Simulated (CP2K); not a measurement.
**GeO (SMILES [O]=[Ge]) at BLYP-D3(BJ)/DZVP-MOLOPT-SR-GTH (core potential)**

What is the vertical ionisation energy of GeO at BLYP-D3(BJ)/DZVP-MOLOPT-SR-GTH (core potential)? 

The calculation is run with CP2K 2026.2.

8 further runs of the same task are left out: 6 that didn't finish, 2 set aside as unsound or not needed.

## 1. The structure to begin with

GeO: 2 atoms, total charge 0, spin state singlet. SMILES: `[O]=[Ge]`. Geometry: relaxed at PBE0-D4/def2-TZVP.

Bond lengths: O1–Ge2 1.623 Å.

## 2. A single-point energy at BLYP-D3(BJ)/DZVP-MOLOPT-SR-GTH (core potential)

File mol.inp:

```
&GLOBAL
   PROJECT mol
   RUN_TYPE ENERGY
   PRINT_LEVEL MEDIUM
&END GLOBAL

&FORCE_EVAL
   METHOD QUICKSTEP
   &DFT
      BASIS_SET_FILE_NAME BASIS_MOLOPT
      POTENTIAL_FILE_NAME GTH_POTENTIALS
      ! Quickstep
      &QS
         METHOD GPW
         EPS_DEFAULT 1.0E-10
      &END QS
      ! plane-wave cutoff in Ry
      &MGRID
         CUTOFF 400
         REL_CUTOFF 50
         NGRIDS 4
      &END MGRID
      &POISSON
         PERIODIC NONE
         POISSON_SOLVER MULTIPOLE
      &END POISSON
      &SCF
         SCF_GUESS ATOMIC
         EPS_SCF 1.0E-06
         MAX_SCF 80
         ADDED_MOS 10
         &DIAGONALIZATION
            ALGORITHM STANDARD
         &END DIAGONALIZATION
         &MIXING
            METHOD BROYDEN_MIXING
            ALPHA 0.3
            NBUFFER 8
         &END MIXING
      &END SCF
      &XC
         &XC_FUNCTIONAL BLYP
         &END XC_FUNCTIONAL
         &VDW_POTENTIAL
            POTENTIAL_TYPE PAIR_POTENTIAL
            &PAIR_POTENTIAL
               TYPE DFTD3(BJ)
               PARAMETER_FILE_NAME dftd3.dat
               REFERENCE_FUNCTIONAL BLYP
               R_CUTOFF 15
            &END PAIR_POTENTIAL
         &END VDW_POTENTIAL
      &END XC
      &PRINT
         &MOMENTS
            PERIODIC F
            REFERENCE COM
            MAX_MOMENT 1
         &END MOMENTS
         &MO ON
            ENERGIES T
            OCCUPATION_NUMBERS T
            NDIGITS 6
            &EACH
               QS_SCF 0
            &END EACH
            ADD_LAST NUMERIC
         &END MO
         &HIRSHFELD OFF
         &END HIRSHFELD
      &END PRINT
   &END DFT
   ! atoms, cell and kinds
   &SUBSYS
      ! vacuum box
      &CELL
         ABC 7 7 8.6
         PERIODIC NONE
      &END CELL
      &COORD
         O      0.000000     0.000000    -0.023040
         Ge     0.000000     0.000000     1.599530
      &END COORD
      &TOPOLOGY
         &CENTER_COORDINATES
         &END CENTER_COORDINATES
      &END TOPOLOGY
      &KIND O
         BASIS_SET DZVP-MOLOPT-SR-GTH-q6
         POTENTIAL GTH-BLYP-q6
      &END KIND
      &KIND Ge
         BASIS_SET DZVP-MOLOPT-SR-GTH-q4
         POTENTIAL GTH-BLYP-q4
      &END KIND
   &END SUBSYS
&END FORCE_EVAL
```

The run is started by

```console
$ OMP_NUM_THREADS=1 cp2k.psmp -i mol.inp > mol.out 2>&1
```

Log:

```text
CP2K| version string:                                       CP2K version 2026.2
[...]
 GLOBAL| Method name                                                        CP2K
[...]
 GLOBAL| Run type                                                         ENERGY
[...]
 DFT| Spin restricted Kohn-Sham (RKS) calculation                            RKS
 DFT| Multiplicity                                                             1
[...]
 DFT| Charge                                                                   0
[...]
 FUNCTIONAL| BECKE88:
 FUNCTIONAL| LYP:
[...]
 QS| Method:                                                                 GPW
[...]
 QS| Density cutoff [a.u.]:                                                200.0
[...]
 QS| Relative density cutoff [a.u.]:                                        25.0
[...]
                             - Atoms:                                          2
[...]
                             - Spherical basis functions:                     26
[...]
 Number of electrons:                                                         10
[...]
     1 NoMix/Diag. 0.30E+00    0.4     0.59558993       -19.7065091960 -1.97E+01
[...]
    15 Broy./Diag. 0.30E+00    0.5     0.00000085       -19.8947201247  2.90E-05
  *** SCF run converged in    15 steps ***
[...]
  Overlap energy of the core charge distribution:               0.00000176927339
  Self energy of the core charge distribution:                -50.07803249725609
  Core Hamiltonian energy:                                     13.66652749097957
  Hartree energy:                                              21.05763100590970
  Exchange-correlation energy:                                 -4.53930966107382
  Dispersion energy:                                           -0.00153823254022
  Total energy:                                               -19.89472012470748
[...]
                     Mulliken Population Analysis
 #  Atom  Element  Kind  Atomic population                           Net charge
       1     O        1          6.520931                             -0.520931
       2     Ge       2          3.479069                              0.520931
 # Total charge                             10.000000                 -0.000000
[...]
  Dipole moment [Debye]
    X=  0.1233273E-10 Y=  0.1232435E-10 Z=  0.3292531E+01  Total=      3.2925312
 ENERGY| Total FORCE_EVAL ( QS ) energy [hartree]            -19.894720124707476
[...]
```

It took 8.1 s on 1 thread of Arm Neoverse V1, shared host; peak memory 0.73 GiB.

## 3. The doublet cation at the same level

File run.inp:

```
&GLOBAL
   PROJECT run
   RUN_TYPE ENERGY
   PRINT_LEVEL MEDIUM
&END GLOBAL

&FORCE_EVAL
   METHOD Quickstep
   &DFT
      BASIS_SET_FILE_NAME BASIS_MOLOPT
      POTENTIAL_FILE_NAME GTH_POTENTIALS
      CHARGE 1
      MULTIPLICITY 2
      UKS T
      &QS
         METHOD GPW
         EPS_DEFAULT 1.0E-10
      &END QS
      &MGRID
         CUTOFF 400
         REL_CUTOFF 50
         NGRIDS 4
      &END MGRID
      &POISSON
         PERIODIC NONE
         POISSON_SOLVER MULTIPOLE
      &END POISSON
      &SCF
         SCF_GUESS ATOMIC
         EPS_SCF 1.0E-06
         MAX_SCF 50
         &OT
            MINIMIZER DIIS
            PRECONDITIONER FULL_ALL
         &END OT
         &OUTER_SCF
            EPS_SCF 1.0E-06
            MAX_SCF 5
         &END OUTER_SCF
      &END SCF
      &XC
         &XC_FUNCTIONAL BLYP
         &END XC_FUNCTIONAL
         &VDW_POTENTIAL
            POTENTIAL_TYPE PAIR_POTENTIAL
            &PAIR_POTENTIAL
               TYPE DFTD3(BJ)
               PARAMETER_FILE_NAME dftd3.dat
               REFERENCE_FUNCTIONAL BLYP
               R_CUTOFF 15
            &END PAIR_POTENTIAL
         &END VDW_POTENTIAL
      &END XC
      &PRINT
         &MOMENTS
            PERIODIC F
            REFERENCE COM
            MAX_MOMENT 1
         &END MOMENTS
         &MO_CUBES
            NLUMO 5
            NHOMO -1
            WRITE_CUBE F
         &END MO_CUBES
         &HIRSHFELD OFF
         &END HIRSHFELD
      &END PRINT
   &END DFT
   &SUBSYS
      &CELL
         ABC 7 7 8.6
         PERIODIC NONE
      &END CELL
      &COORD
         UNIT bohr
         O      0.0000000     0.0000000    -0.0435393
         Ge     0.0000000     0.0000000     3.0226736
      &END COORD
      &TOPOLOGY
         &CENTER_COORDINATES
         &END CENTER_COORDINATES
      &END TOPOLOGY
      &KIND O
         BASIS_SET DZVP-MOLOPT-SR-GTH-q6
         POTENTIAL GTH-BLYP-q6
      &END KIND
      &KIND Ge
         BASIS_SET DZVP-MOLOPT-SR-GTH-q4
         POTENTIAL GTH-BLYP-q4
      &END KIND
   &END SUBSYS
&END FORCE_EVAL
```

The run is started by

```console
$ OMP_NUM_THREADS=1 cp2k.psmp run.inp > run.out
```

Log:

```text
CP2K| version string:                                       CP2K version 2026.2
[...]
 GLOBAL| Method name                                                        CP2K
[...]
 GLOBAL| Run type                                                         ENERGY
[...]
 DFT| Spin unrestricted (spin-polarized) Kohn-Sham calculation               UKS
 DFT| Multiplicity                                                             2
[...]
 DFT| Charge                                                                   1
[...]
 FUNCTIONAL| BECKE88:
 FUNCTIONAL| LYP:
[...]
 QS| Method:                                                                 GPW
[...]
 QS| Density cutoff [a.u.]:                                                200.0
[...]
 QS| Relative density cutoff [a.u.]:                                        25.0
[...]
                             - Atoms:                                          2
[...]
                             - Spherical basis functions:                     26
[...]
 Number of electrons:                                                          5
[...]
     1 OT DIIS     0.15E+00    0.8     0.11888914       -18.8651893324 -1.89E+01
[...]
    32 OT DIIS     0.15E+00    0.9     0.00000057       -19.5009113075 -1.17E-10
  *** SCF run converged in    32 steps ***
[...]
  Overlap energy of the core charge distribution:               0.00000176927391
  Self energy of the core charge distribution:                -50.07803249725609
  Core Hamiltonian energy:                                     13.31289357633009
  Hartree energy:                                              21.50285386798950
  Exchange-correlation energy:                                 -4.23708979128813
  Dispersion energy:                                           -0.00153823254050
  Total energy:                                               -19.50091130749120
[...]
                     Mulliken Population Analysis
 #  Atom  Element  Kind  Atomic population (alpha,beta) Net charge  Spin moment
       1     O        1         3.441780     2.773530    -0.215310     0.668250
       2     Ge       2         1.558220     1.226470     1.215310     0.331750
 # Total charge and spin        5.000000     4.000000     1.000000     1.000000
[...]
  Dipole moment [Debye]
    X=  0.5621057E-04 Y= -0.3530139E-04 Z=  0.2841312E+01  Total=      2.8413120
[...]
 WARNING : did not converge in ot_eigensolver
 number of iterations          299  exceeded maximum
 current gradient / target gradient   6.3149064508416595E-005  /    1.0000000000000001E-005
[...]
 HOMO - LUMO gap [eV] :    0.909813
 ENERGY| Total FORCE_EVAL ( QS ) energy [hartree]            -19.500911307491201
[...]
```

Run time: 31 s. Hardware: 1 thread of Arm Neoverse V1, shared host; peak memory 0.56 GiB.

## 4. What came out

At BLYP-D3(BJ)/DZVP-MOLOPT-SR-GTH (core potential):

| quantity | value |
| --- | --- |
| singlet GeO: total energy | -19.89472 Eh |
| singlet GeO: dipole moment | 3.29 D |
| singlet GeO: HOMO energy | -6.75 eV |
| singlet GeO: LUMO energy | -2.23 eV |
| singlet GeO: HOMO–LUMO gap | 4.52 eV |
| singlet GeO: dispersion energy | -4.04 kJ/mol |
| doublet cation: total energy | -19.50091 Eh |
| doublet cation: HOMO energy (highest over α and β) | -15.53 eV |
| doublet cation: LUMO energy (lowest over α and β) | -14.62 eV |
| doublet cation: dispersion energy | -4.04 kJ/mol |
| doublet cation: ⟨S²⟩ | 0.757 |
| vertical ionisation energy (to the doublet cation) | 10.716 eV |

The vertical ionisation energy comes to 10.72 eV (1034 kJ/mol). The negative HOMO energy of the first species, 6.75 eV, lies 3.96 eV below that difference.
